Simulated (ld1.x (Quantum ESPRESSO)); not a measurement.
# Pseudopotential generation for terbium: ultrasoft, PBE

Aim: build the potential from the settings below, then test how well it stands in for the atom: other configurations, scattering, ghost states and the plane-wave cutoff that it needs.

Method: ld1.x (Quantum ESPRESSO) 7.5, PBE, scalar-relativistic.

**1. The atom and the settings**

Typed settings, in words:

| Property | Result |
| --- | --- |
| element | terbium (Tb, Z = 65) |
| type | ultrasoft |
| frozen core | [Kr] 4d10 |
| valence charge | 19 |
| reference configuration | 4f9 5s2 5p6 5d0 6s2 6p0 |
| partial waves | 5s (bound): rcut 1.85, rcutus 2.00 bohr; 6s (bound): rcut 1.85, rcutus 2.00 bohr; 5p (bound): rcut 2.45, rcutus 2.95 bohr; 6p (bound, empty): rcut 2.45, rcutus 2.95 bohr; 5d (bound, empty): rcut 2.00, rcutus 2.30 bohr; 5d channel at 0.65 Ry: rcut 2.00, rcutus 2.30 bohr; 4f (bound): rcut 1.10, rcutus 1.20 bohr; 4f channel at 0.25 Ry: rcut 1.10, rcutus 1.20 bohr |
| local potential | all-electron potential smoothed inside 0.95 bohr (lloc = -1) |
| core correction | Bessel-smoothed model core inside 1.25 bohr |
| augmentation charge | PSQ, radius 0.95 bohr |

An earlier all-electron run gives the scale for the radii.

All-electron outer shells of the reference configuration (PBE, scalar-relativistic, ld1.x):

| shell | level (eV) | outermost node (bohr) | outermost maximum (bohr) |
| --- | --- | --- | --- |
| 4p | -280.37 | 0.28 | 0.53 |
| 4d | -146.92 | 0.26 | 0.55 |
| 5s | -47.48 | 0.64 | 1.18 |
| 5p | -24.83 | 0.69 | 1.35 |
| 6s | -3.70 | 1.60 | 3.54 |
| 4f | -3.03 | – | 0.56 |
| 5d | -1.30 | 0.78 | 2.12 |
| 6p | -1.17 | 1.96 | 4.83 |

**2. The generation run**

Contents of Tb.in:

```
 &input
   title='Tb', zed=65., rel=1, dft='PBE', iswitch=3,
   config='[Xe] 4f9 5d0 6s2 6p0',
   nld=4, rlderiv=3.20, eminld=-5.0, emaxld=5.0, deld=0.02
 /
 &inputp
   pseudotype=3, tm=.true., lloc=-1, rcloc=0.95,
   nlcc=.true., new_core_ps=.true., rcore=1.25,
   which_augfun='PSQ', rmatch_augfun=0.95,
   file_pseudopw='Tb.UPF', file_wfcaegen='ae.wfc', file_wfcncgen='nc.wfc', file_beta='beta', file_chi='chi', file_wfcusgen='us.wfc'
 /
8
5S  1  0   2.00   0.00  1.85  2.00  0.0
6S  2  0   2.00   0.00  1.85  2.00  0.0
5P  2  1   6.00   0.00  2.45  2.95  0.0
6P  3  1   0.00   0.00  2.45  2.95  0.0
5D  3  2   0.00   0.00  2.00  2.30  0.0
5D  3  2   0.00   0.65  2.00  2.30  0.0
4F  4  3   9.00   0.00  1.10  1.20  0.0
4F  4  3   0.00   0.25  1.10  1.20  0.0
 &test
   configts(1)='4f9 5s2 5p6 5d0 6s2 6p0'
 /
```

Started as:

```bash
$ ld1.x < Tb.in > Tb.out
```

Output in Tb.out (without the banner and most projector matrices):

```text
     Program LD1 v.7.5
     --------------------------- All-electron run ----------------------------

     Tb
     scalar relativistic calculation

     atomic number is 65.00
     dft =PBE   lsd =0 sic =0 latt =0  beta=0.20 tr2=1.0E-14
     Exchange-correlation= PBE
                           (   1   4   3   4   0   0   0)
     mesh =1263 r(mesh) =  99.54529 a.u. xmin = -7.00 dx = 0.01250
     1 Ry =  13.60569312 eV, c = 137.03599908

     n l     nl                  e(Ry)          e(Ha)          e(eV)
     1 0     1S 1( 2.00)     -3811.8057     -1905.9029    -51862.2592
     2 0     2S 1( 2.00)      -631.8709      -315.9354     -8597.0414
     2 1     2P 1( 6.00)      -561.4285      -280.7143     -7638.6239
     3 0     3S 1( 2.00)      -140.1452       -70.0726     -1906.7726
     3 1     3P 1( 6.00)      -118.4253       -59.2126     -1611.2582
     4 0     4S 1( 2.00)       -27.7556       -13.8778      -377.6348
     4 1     4P 1( 6.00)       -20.6065       -10.3033      -280.3658
     3 2     3D 1(10.00)       -90.1443       -45.0722     -1226.4764
     5 0     5S 1( 2.00)        -3.4900        -1.7450       -47.4834
     5 1     5P 1( 6.00)        -1.8249        -0.9125       -24.8292
     4 2     4D 1(10.00)       -10.7983        -5.3992      -146.9188
     4 3     4F 1( 9.00)        -0.2226        -0.1113        -3.0293
     5 2     5D 1( 0.00)        -0.0956        -0.0478        -1.3001
     6 0     6S 1( 2.00)        -0.2723        -0.1361        -3.7045
     6 1     6P 1( 0.00)        -0.0861        -0.0431        -1.1719

     final scf error:  9.3E-15 reached in  29 iterations

     Etot =  -23417.890058 Ry,  -11708.945029 Ha, -318616.625721 eV

     Ekin =   25206.987023 Ry,   12603.493512 Ha,  342958.529995 eV
     Encl =  -57232.422066 Ry,  -28616.211033 Ha, -778686.771319 eV
     Eh   =    9119.289929 Ry,    4559.644965 Ha,  124074.260275 eV
     Exc  =    -511.744945 Ry,    -255.872472 Ha,   -6962.644673 eV

     normalization and overlap integrals

     s(1S/1S) =  1.000000  <r> =   0.0215  <r2> =    0.0006  r(max) =   0.0136
     s(2S/2S) =  1.000000  <r> =   0.0915  <r2> =    0.0099  r(max) =   0.0772
     s(2P/2P) =  1.000000  <r> =   0.0809  <r2> =    0.0080  r(max) =   0.0632
     s(3S/3S) =  1.000000  <r> =   0.2393  <r2> =    0.0655  r(max) =   0.2205
     s(3P/3P) =  1.000000  <r> =   0.2381  <r2> =    0.0657  r(max) =   0.2150
     s(4S/4S) =  1.000000  <r> =   0.5414  <r2> =    0.3309  r(max) =   0.5031
     s(4P/4P) =  1.000000  <r> =   0.5736  <r2> =    0.3743  r(max) =   0.5289
     s(3D/3D) =  1.000000  <r> =   0.2165  <r2> =    0.0551  r(max) =   0.1761
     s(5S/5S) =  1.000000  <r> =   1.3267  <r2> =    1.9829  r(max) =   1.1772
     s(5P/5P) =  1.000000  <r> =   1.5733  <r2> =    2.8232  r(max) =   1.3507
     s(4D/4D) =  1.000000  <r> =   0.6238  <r2> =    0.4517  r(max) =   0.5491
     s(4F/4F) =  1.000000  <r> =   0.9101  <r2> =    1.1651  r(max) =   0.5561
     s(5D/5D) =  1.000000  <r> =   3.4626  <r2> =   15.4701  r(max) =   2.1183
     s(6S/6S) =  1.000000  <r> =   4.1636  <r2> =   19.7612  r(max) =   3.5364
     s(6P/6P) =  1.000000  <r> =   5.9742  <r2> =   41.2636  r(max) =   4.8337

     ------------------------ End of All-electron run ------------------------

     --------------------- Generating US pseudopotential ---------------------

      Generating local potential from pseudized AE potential:
      Matching radius rcloc =   0.9500

      Local pseudo, rcloc= 0.952 Estimated cut-off energy=    27.39 Ry

      Computing core charge for nlcc:

       r > 1.25 : true rho core
      Core charge pseudized with two Bessel functions
      Integrated core pseudo-charge :   7.65
      Wfc-us  5S rcutus= 2.015  Estimated cut-off energy=    13.36 Ry
      Wfc-us  6S rcutus= 2.015  Estimated cut-off energy=    26.43 Ry
      Wfc-us  5P rcutus= 2.932  Estimated cut-off energy=    10.18 Ry
      Wfc-us  6P rcutus= 2.932  Estimated cut-off energy=    19.11 Ry
      Wfc-us  5D rcutus= 2.283  Estimated cut-off energy=    21.36 Ry
      Wfc-us  5D rcutus= 2.283  Estimated cut-off energy=    23.38 Ry
      Wfc-us  4F rcutus= 1.192  Estimated cut-off energy=   111.07 Ry
      Wfc-us  4F rcutus= 1.192  Estimated cut-off energy=   115.21 Ry

     Q pseudized with Bessel functions
     Expected ecutrho=     632.6611 due to l1=  3   l2=  3

     ------------------- End of pseudopotential generation -------------------

     [... the all-electron block is printed once more ...]


     Computing logarithmic derivative in   3.22000
     Computing logarithmic derivative in   3.22000
     Computing the partial wave expansion
     R is outside the sphere for l=    0 j= 0.00
     R is outside the sphere for l=    0 j= 0.00
     R is outside the sphere for l=    1 j= 0.00
     R is outside the sphere for l=    1 j= 0.00
     R is outside the sphere for l=    2 j= 0.00
     R is outside the sphere for l=    2 j= 0.00
     R is outside the sphere for l=    3 j= 0.00
     R is outside the sphere for l=    3 j= 0.00

     ---------------------- Testing the pseudopotential ----------------------

     Tb
     scalar relativistic calculation

     atomic number is 65.00   valence charge is 19.00
     dft =PBE   lsd =0 sic =0 latt =0  beta=0.20 tr2=1.0E-14
     mesh =1263 r(mesh) =  99.54529 xmin = -7.00 dx = 0.01250

     n l     nl             e AE (Ry)        e PS (Ry)    De AE-PS (Ry)
     4 3     4F   1( 9.00)       -0.22265       -0.22254       -0.00011
     1 0     5S   1( 2.00)       -3.48997       -3.48994       -0.00003
     2 1     5P   1( 6.00)       -1.82491       -1.82487       -0.00004
     3 2     5D   1( 0.00)       -0.09556       -0.09556       -0.00000
     2 0     6S   1( 2.00)       -0.27228       -0.27227       -0.00001
     3 1     6P   1( 0.00)       -0.08613       -0.08613       -0.00000

     eps = 1.0E-15  iter =  9

     Etot =  -23417.890058 Ry,  -11708.945029 Ha, -318616.625721 eV
     Etotps =  -278.434545 Ry,    -139.217272 Ha,   -3788.294974 eV

     Ekin =      93.215791 Ry,      46.607896 Ha,    1268.265453 eV
     Encl =    -769.099142 Ry,    -384.549571 Ha,  -10464.126907 eV
     Ehrt =     248.200077 Ry,     124.100038 Ha,    3376.934075 eV
     Ecxc =     -50.363810 Ry,     -25.181905 Ha,    -685.234547 eV
     (Ecc =     -15.337785 Ry,      -7.668893 Ha,    -208.681196 eV)
     Epseu=     199.612539 Ry,      99.806270 Ha,    2715.866953 eV

     ---------------------- End of pseudopotential test ----------------------
```

It took 1.6 s on 1 thread of Neoverse-V2, shared host. This counts the later configuration tests of the new file too.

All-electron and pseudo partial waves u(r) = r·R(r), from the program's wave files:

```
r (bohr)    6s AE    6s PS
   0.148  -0.0861  -0.1450
   0.295   0.0420  -0.2720
   0.443   0.1486  -0.3686
   0.590   0.0394  -0.4246
   0.738  -0.1145  -0.4378
   0.885  -0.2153  -0.4112
   1.033  -0.2469  -0.3523
   1.180  -0.2222  -0.2719
   1.328  -0.1600  -0.1788
   1.475  -0.0782  -0.0827
   1.623   0.0120   0.0122
   1.770   0.1009   0.1015
   1.918   0.1848   0.1848
   2.065   0.2597   0.2597
   2.213   0.3254   0.3254
   2.360   0.3809   0.3809
   2.508   0.4273   0.4273
   2.655   0.4646   0.4646
   2.802   0.4939   0.4939
   2.950   0.5163   0.5163
   3.098   0.5324   0.5324
   3.245   0.5429   0.5429
   3.393   0.5486   0.5486
   3.540   0.5501   0.5501
   3.688   0.5477   0.5477
   3.835   0.5421   0.5421
```

**3. Transferability test**

Contents of Tb.test.in:

```
 &input
   title='Tb', zed=65., rel=1, dft='PBE', iswitch=2,
   config='[Xe] 4f9 5d0 6s2 6p0'
 /
 &test
   file_pseudo='Tb.UPF', nconf=8,
   configts(1)='4f9 5s2 5p6 5d0 6s2 6p0',
   configts(2)='4f9 5s2 5p6 5d0 6s1 6p0',
   configts(3)='4f9 5s2 5p6 5d0 6s0 6p0',
   configts(4)='4f8 5s2 5p6 5d0 6s0 6p0',
   configts(5)='4f9 5s2 5p6 5d0 6s0 6p2',
   configts(6)='4f8 5s2 5p6 5d1 6s1 6p0',
   configts(7)='4f9 5s2 5p6 5d0 6s1.5 6p0',
   configts(8)='4f9 5s2 5p6 5d1 6s1 6p0'
 /
```

Started as:

```bash
$ ld1.x < Tb.test.in > Tb.test.out
```

Tb.test.out, the pseudopotential blocks:

```text
     ---------------------- Testing the pseudopotential ----------------------

     Tb
     scalar relativistic calculation

     atomic number is 65.00   valence charge is 19.00
     dft =PBE   lsd =0 sic =0 latt =0  beta=0.20 tr2=1.0E-14
     mesh =1263 r(mesh) =  99.54529 xmin = -7.00 dx = 0.01250

     n l     nl             e AE (Ry)        e PS (Ry)    De AE-PS (Ry)
     4 3     4F   1( 9.00)       -0.22265       -0.22254       -0.00011
     1 0     5S   1( 2.00)       -3.48997       -3.48994       -0.00003
     2 1     5P   1( 6.00)       -1.82491       -1.82487       -0.00004
     3 2     5D   1( 0.00)       -0.09556       -0.09556       -0.00000
     2 0     6S   1( 2.00)       -0.27228       -0.27227       -0.00001
     3 1     6P   1( 0.00)       -0.08613       -0.08613       -0.00000

     eps = 1.1E-15  iter =  9

     Etot =  -23417.890058 Ry,  -11708.945029 Ha, -318616.625721 eV
     Etotps =  -278.434545 Ry,    -139.217272 Ha,   -3788.294973 eV

     Ekin =      93.215792 Ry,      46.607896 Ha,    1268.265453 eV
     Encl =    -769.099142 Ry,    -384.549571 Ha,  -10464.126907 eV
     Ehrt =     248.200077 Ry,     124.100038 Ha,    3376.934075 eV
     Ecxc =     -50.363810 Ry,     -25.181905 Ha,    -685.234547 eV
     (Ecc =     -15.337785 Ry,      -7.668893 Ha,    -208.681196 eV)
     Epseu=     199.612539 Ry,      99.806270 Ha,    2715.866953 eV

     ---------------------- End of pseudopotential test ----------------------

     ---------------------- Testing the pseudopotential ----------------------

     Tb
     scalar relativistic calculation

     atomic number is 65.00   valence charge is 19.00
     dft =PBE   lsd =0 sic =0 latt =0  beta=0.20 tr2=1.0E-14
     mesh =1263 r(mesh) =  99.54529 xmin = -7.00 dx = 0.01250

     n l     nl             e AE (Ry)        e PS (Ry)    De AE-PS (Ry)
     4 3     4F   1( 9.00)       -0.68946       -0.69013        0.00067
     1 0     5S   1( 2.00)       -3.96157       -3.96218        0.00061
     2 1     5P   1( 6.00)       -2.29533       -2.29592        0.00059
     3 2     5D   1( 0.00)       -0.51132       -0.51153        0.00021
     2 0     6S   1( 1.00)       -0.64230       -0.64231        0.00001
     3 1     6P   1( 0.00)       -0.39677       -0.39453       -0.00224

     eps = 7.9E-15  iter = 11

     Etot =  -23417.437082 Ry,  -11708.718541 Ha, -318610.462666 eV
     Etotps =  -277.981388 Ry,    -138.990694 Ha,   -3782.129458 eV
     dEtot_ae =       0.452976 Ry
     dEtot_ps =       0.453157 Ry,   Delta E=      -0.000181 Ry

     Ekin =      92.896687 Ry,      46.448344 Ha,    1263.923817 eV
     Encl =    -760.285675 Ry,    -380.142837 Ha,  -10344.213576 eV
     Ehrt =     239.578453 Ry,     119.789226 Ha,    3259.630909 eV
     Ecxc =     -50.081505 Ry,     -25.040752 Ha,    -681.393582 eV
     (Ecc =     -15.337785 Ry,      -7.668893 Ha,    -208.681196 eV)
     Epseu=     199.910651 Ry,      99.955326 Ha,    2719.922973 eV

     ---------------------- End of pseudopotential test ----------------------

     ---------------------- Testing the pseudopotential ----------------------

     Tb
     scalar relativistic calculation

     atomic number is 65.00   valence charge is 19.00
     dft =PBE   lsd =0 sic =0 latt =0  beta=0.20 tr2=1.0E-14
     mesh =1263 r(mesh) =  99.54529 xmin = -7.00 dx = 0.01250

     n l     nl             e AE (Ry)        e PS (Ry)    De AE-PS (Ry)
     4 3     4F   1( 9.00)       -1.23653       -1.24199        0.00546  !
     1 0     5S   1( 2.00)       -4.51437       -4.51853        0.00416
     2 1     5P   1( 6.00)       -2.84375       -2.84778        0.00403
     3 2     5D   1( 0.00)       -0.99868       -1.00044        0.00176
     2 0     6S   1( 0.00)       -1.05344       -1.05404        0.00060
     3 1     6P   1( 0.00)       -0.73916       -0.72057       -0.01859  !

     eps = 1.3E-15  iter = 13

     Etot =  -23416.590081 Ry,  -11708.295041 Ha, -318598.938634 eV
     Etotps =  -277.133831 Ry,    -138.566915 Ha,   -3770.597857 eV
     dEtot_ae =       1.299977 Ry
     dEtot_ps =       1.300714 Ry,   Delta E=      -0.000737 Ry

     Ekin =      92.159195 Ry,      46.079597 Ha,    1253.889724 eV
     Encl =    -749.832444 Ry,    -374.916222 Ha,  -10201.990129 eV
     Ehrt =     229.893176 Ry,     114.946588 Ha,    3127.856008 eV
     Ecxc =     -49.777892 Ry,     -24.888946 Ha,    -677.262728 eV
     (Ecc =     -15.337785 Ry,      -7.668893 Ha,    -208.681196 eV)
     Epseu=     200.424134 Ry,     100.212067 Ha,    2726.909268 eV

     ---------------------- End of pseudopotential test ----------------------
```

5 tests gave no usable energy difference (4f8 5s2 5p6 5d0 6s0 6p0; 4f9 5s2 5p6 5d0 6s0 6p2; 4f8 5s2 5p6 5d1 6s1 6p0; 4f9 5s2 5p6 5d0 6s1.5 6p0; others); the test run stopped with "negative rho".

Excitation and ionisation energies from 4f9 5s2 5p6 5d0 6s2 6p0, with the error of the potential.

```csv
valence configuration,charge,ΔE all-electron (eV),error AE − PS (meV)
4f9 5s2 5p6 5d0 6s1 6p0,+1,6.163,-2.5
4f9 5s2 5p6 5d0 6s0 6p0,+2,17.687,-10
```

**4. Scattering by logarithmic derivatives**

Taken from the files of the generation run. The phase is arctan(r·u′/u) with u = r·R, unwrapped, with energies in Ry. A pole is an energy at which the radial function vanishes at the test radius. The pseudo phase is shifted by a multiple of π to meet the all-electron one at the reference energy. Levels narrower than the energy grid can be missing from the poles. Left out: s, p, where the overlap operator is not positive , so their phases aren't trusted. The last column is the largest difference on the grid between −1 and +1 Ry.

| channel | radius (bohr) | reference (Ry) | poles AE | poles PS | window around the reference with phases within 0.05 rad (Ry) | largest difference near zero (rad) |
| --- | --- | --- | --- | --- | --- | --- |
| d | 3.22 | -0.10 | 0.49, 4.83 | 0.49, 4.38 | below 4.5 | 0.000 |
| f | 3.22 | -0.22 | -0.20, 2.94 | -0.20, 2.94 | the whole range | 0.000 |

Phases (rad) along the scan:

```
E (Ry)    f AE    f PS    d AE    d PS
 -5.00   1.440   1.440   1.431   1.431
 -4.48   1.433   1.433   1.423   1.423
 -3.96   1.425   1.425   1.413   1.413
 -3.44   1.417   1.417   1.401   1.401
 -2.92   1.406   1.406   1.385   1.385
 -2.40   1.392   1.392   1.365   1.365
 -1.88   1.375   1.375   1.335   1.335
 -1.36   1.351   1.351   1.284   1.284
 -0.84   1.313   1.313   1.175   1.175
 -0.32   1.171   1.171   0.639   0.639
  0.20  -1.920  -1.920  -1.364  -1.364
  0.72  -2.128  -2.128  -1.656  -1.656
  1.24  -2.923  -2.924  -1.807  -1.807
  1.76  -4.229  -4.229  -2.054  -2.056
  2.28  -4.560  -4.560  -3.052  -3.089
  2.80  -4.688  -4.688  -4.243  -4.267
  3.32  -4.772  -4.773  -4.510  -4.528
  3.84  -4.860  -4.861  -4.613  -4.636
  4.36  -5.012  -5.015  -4.673  -4.710
  4.88  -5.613  -5.635  -4.716  -4.817
```

**5. Plane-wave convergence, by spherical Bessel functions**

A separate test, outside the generator: the pseudo-atom's Hamiltonian at the reference potential is diagonalised in spherical Bessel functions j_l(qr) that vanish at 20 bohr, with q² up to the cutoff.

No cutoffs are read. The overlap operator is not positive in s, p (lowest eigenvalue -1.337), so the test is not defined there. The ghost test is not conclusive.

**6. Results**

```
                                                quantity                                                    value
                                                 cutoffs                                           not determined
                                            bound ghosts                                           not determined
                            largest test error (AE − PS)  -10 meV, for 4f9 5s2 5p6 5d0 6s0 6p0 (5 tests unsolved)
largest phase difference near zero energy, channels read                                                0.000 rad
         lowest eigenvalue of the overlap (Bessel basis)                                               -1.337 (p)
               density cutoff estimated by the generator                                                   633 Ry
```

In words: The overlap operator is not positive definite in s, p, so a plane-wave run would break down once the basis is large enough. The worst unpolarised test, 4f9 5s2 5p6 5d0 6s0 6p0, is off by 10 meV on 17.7 eV; by total energies transferability rates as good where solved. The test run broke off, so later configurations gave nothing; the verdict rests on few tests. No cutoffs are read. Ghosts could not be judged. These are tests on the free atom; a crystal test is still owed.
